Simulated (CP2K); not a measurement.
# C2H7InO (InH2(OEt)) at GFN1-xTB

Aim: energy and gradient of C2H7InO (InH2(OEt)). 

The results are computed with CP2K 2026.2.

3 further runs of the same task are left out: 2 that didn't finish, 1 set aside as unsound or not needed.

### Step 1. The molecule

The species is C2H7InO (11 atoms), meant as a singlet with charge 0. SMILES: `[H][In]([H])[O]CC`. Geometry: a GFN2-xTB relaxation, a rough one for these elements and not checked as a minimum. This is one conformer, not always the lowest.

Bond lengths: In1–O4 1.951 Å, O4–C5 1.401 Å, C5–C6 1.525 Å, In1–H2 1.690 Å, In1–H3 1.712 Å, C5–H7 1.100 Å, C5–H8 1.099 Å, C6–H9 1.088 Å, C6–H10 1.095 Å, C6–H11 1.095 Å. Some angles: In1–O4–C5 131.8°, O4–C5–C6 112.9°, H2–In1–O4 106.4°, H3–In1–O4 126.6°, O4–C5–H7 108.4°, O4–C5–H8 108.5°, C6–C5–H7 109.5°, C6–C5–H8 109.5°, C5–C6–H9 110.6°, C5–C6–H10 109.4°.

### Step 2. Energy and forces at GFN1-xTB

job.inp reads:

```
&FORCE_EVAL
 METHOD QS
 &DFT
  &QS
   METHOD XTB
   EPS_DEFAULT 1.0E-10
   &XTB
    GFN_TYPE 1
    CHECK_ATOMIC_CHARGES F
   &END XTB
  &END QS
  &POISSON
   PERIODIC NONE
   POISSON_SOLVER ANALYTIC
  &END POISSON
  &SCF
   SCF_GUESS ATOMIC
   EPS_SCF 1.0E-07
   MAX_SCF 80
   ADDED_MOS 2
   &DIAGONALIZATION
    ALGORITHM STANDARD
   &END DIAGONALIZATION
   &MIXING
    METHOD BROYDEN_MIXING
    ALPHA 0.3
    NBUFFER 8
   &END MIXING
  &END SCF
  &PRINT
   &MOMENTS
    PERIODIC F
    REFERENCE COM
    MAX_MOMENT 1
   &END MOMENTS
   &MO ON
    ENERGIES T
    OCCUPATION_NUMBERS T
    NDIGITS 6
    &EACH
     QS_SCF 0
    &END EACH
    ADD_LAST NUMERIC
   &END MO
   &HIRSHFELD OFF
   &END HIRSHFELD
  &END PRINT
 &END DFT
 &SUBSYS
  &CELL
   ABC 20.4 20.2 19.3
   PERIODIC NONE
  &END CELL
  &COORD
   In     1.022880     1.571350    -0.942410
   H      2.581180     2.170850    -1.205770
   H     -0.446800     2.234660    -1.517330
   O      1.228040    -0.030040     0.153710
   C      0.291700    -0.937290     0.667040
   C     -1.142010    -0.598410     0.271330
   H      0.545130    -1.942770     0.300760
   H      0.377950    -0.943770     1.762960
   H     -1.836730    -1.325980     0.686290
   H     -1.395220     0.399430     0.643580
   H     -1.226110    -0.598030    -0.820170
  &END COORD
  &TOPOLOGY
   &CENTER_COORDINATES
   &END CENTER_COORDINATES
  &END TOPOLOGY
 &END SUBSYS
 &PRINT
  &FORCES ON
  &END FORCES
 &END PRINT
&END FORCE_EVAL

&GLOBAL
 PROJECT job
 RUN_TYPE ENERGY_FORCE
 PRINT_LEVEL MEDIUM
&END GLOBAL
```

Command:

```
OMP_NUM_THREADS=1 cp2k.psmp -i job.inp -o job.out
```

Output:

```text
CP2K| version string:                                       CP2K version 2026.2
[...]
 GLOBAL| Method name                                                        CP2K
[...]
 GLOBAL| Run type                                                   ENERGY_FORCE
[...]
                             - Atoms:                                         11
[...]
                             - Spherical basis functions:                     35
[...]
 Number of electrons:                                                         24
[...]
     1 NoMix/Diag. 0.30E+00    0.0     0.94343131       -14.0807880075 -1.41E+01
[...]
    70 Broy./Diag. 0.30E+00    0.0     0.00000007       -14.2302346662  3.50E-07
  *** SCF run converged in    70 steps ***
[...]
 TB_DIPOLE| Moment [Debye]         -1.01262990       1.75613036      -1.28214742
 TB_DIPOLE| Derivative [a.u.]       0.00000000       0.00000000       0.00000000
[...]
 ENERGY| Total FORCE_EVAL ( QS ) energy [hartree]            -14.230234638507648
 FORCES| Atomic forces [hartree/bohr]
 FORCES|   Atom     x               y               z               |f|
 FORCES|      1  5.20852166E-03  2.16313402E-02 -1.40245278E-02   2.63007786E-02
 FORCES|      2 -2.89570289E-03 -2.94941429E-03  1.73829523E-03   4.48395029E-03
 FORCES|      3  3.04991909E-03 -5.55843605E-03  3.99250247E-03   7.49254921E-03
 FORCES|      4 -4.65439009E-03 -5.24568667E-03  2.98187660E-03   7.62050942E-03
 FORCES|      5  6.09748042E-03 -5.28866207E-04  8.73374783E-04   6.18237418E-03
 FORCES|      6  2.16728739E-04  1.36228995E-03 -9.97943044E-04   1.70255560E-03
 FORCES|      7 -1.99982574E-03 -3.82780833E-03  2.04983284E-04   4.32359084E-03
 FORCES|      8 -2.33745374E-03 -1.84629563E-03  3.40546633E-03   4.52434508E-03
 FORCES|      9 -7.62072169E-04 -4.57246256E-04  2.68870994E-04   9.28504034E-04
 FORCES|     10 -8.19893570E-04 -2.24347613E-03 -5.21125221E-04   2.44478672E-03
 FORCES|     11 -1.10331170E-03 -3.36400611E-04  2.07822635E-03   2.37686492E-03
 FORCES| Sum     1.83013327E-16  7.99057001E-17 -1.43982049E-16
 FORCES| Total atomic force                                       2.46190229E-16
[...]
```

Wall time 1.1 s (1 thread of Intel Xeon Platinum 8488C (Sapphire Rapids), shared host); peak memory 0.19 GiB.

### Step 3. Results

At GFN1-xTB:

| quantity | value |
| --- | --- |
| total energy | -14.23023 Eh |
| dipole moment (from atomic charges alone) | 2.40 D |
| HOMO energy | -11.09 eV |
| LUMO energy | -4.73 eV |
| HOMO–LUMO gap | 6.36 eV |
| dispersion energy | -8.02 kJ/mol |
| largest force on an atom | 1.352 eV/Å |

**Reading.** The dipole comes from point charges on the atoms alone, without atomic dipoles, so it is partial. The largest force is 1.35 eV/Å: the shape isn't a stationary point for this species at this level.
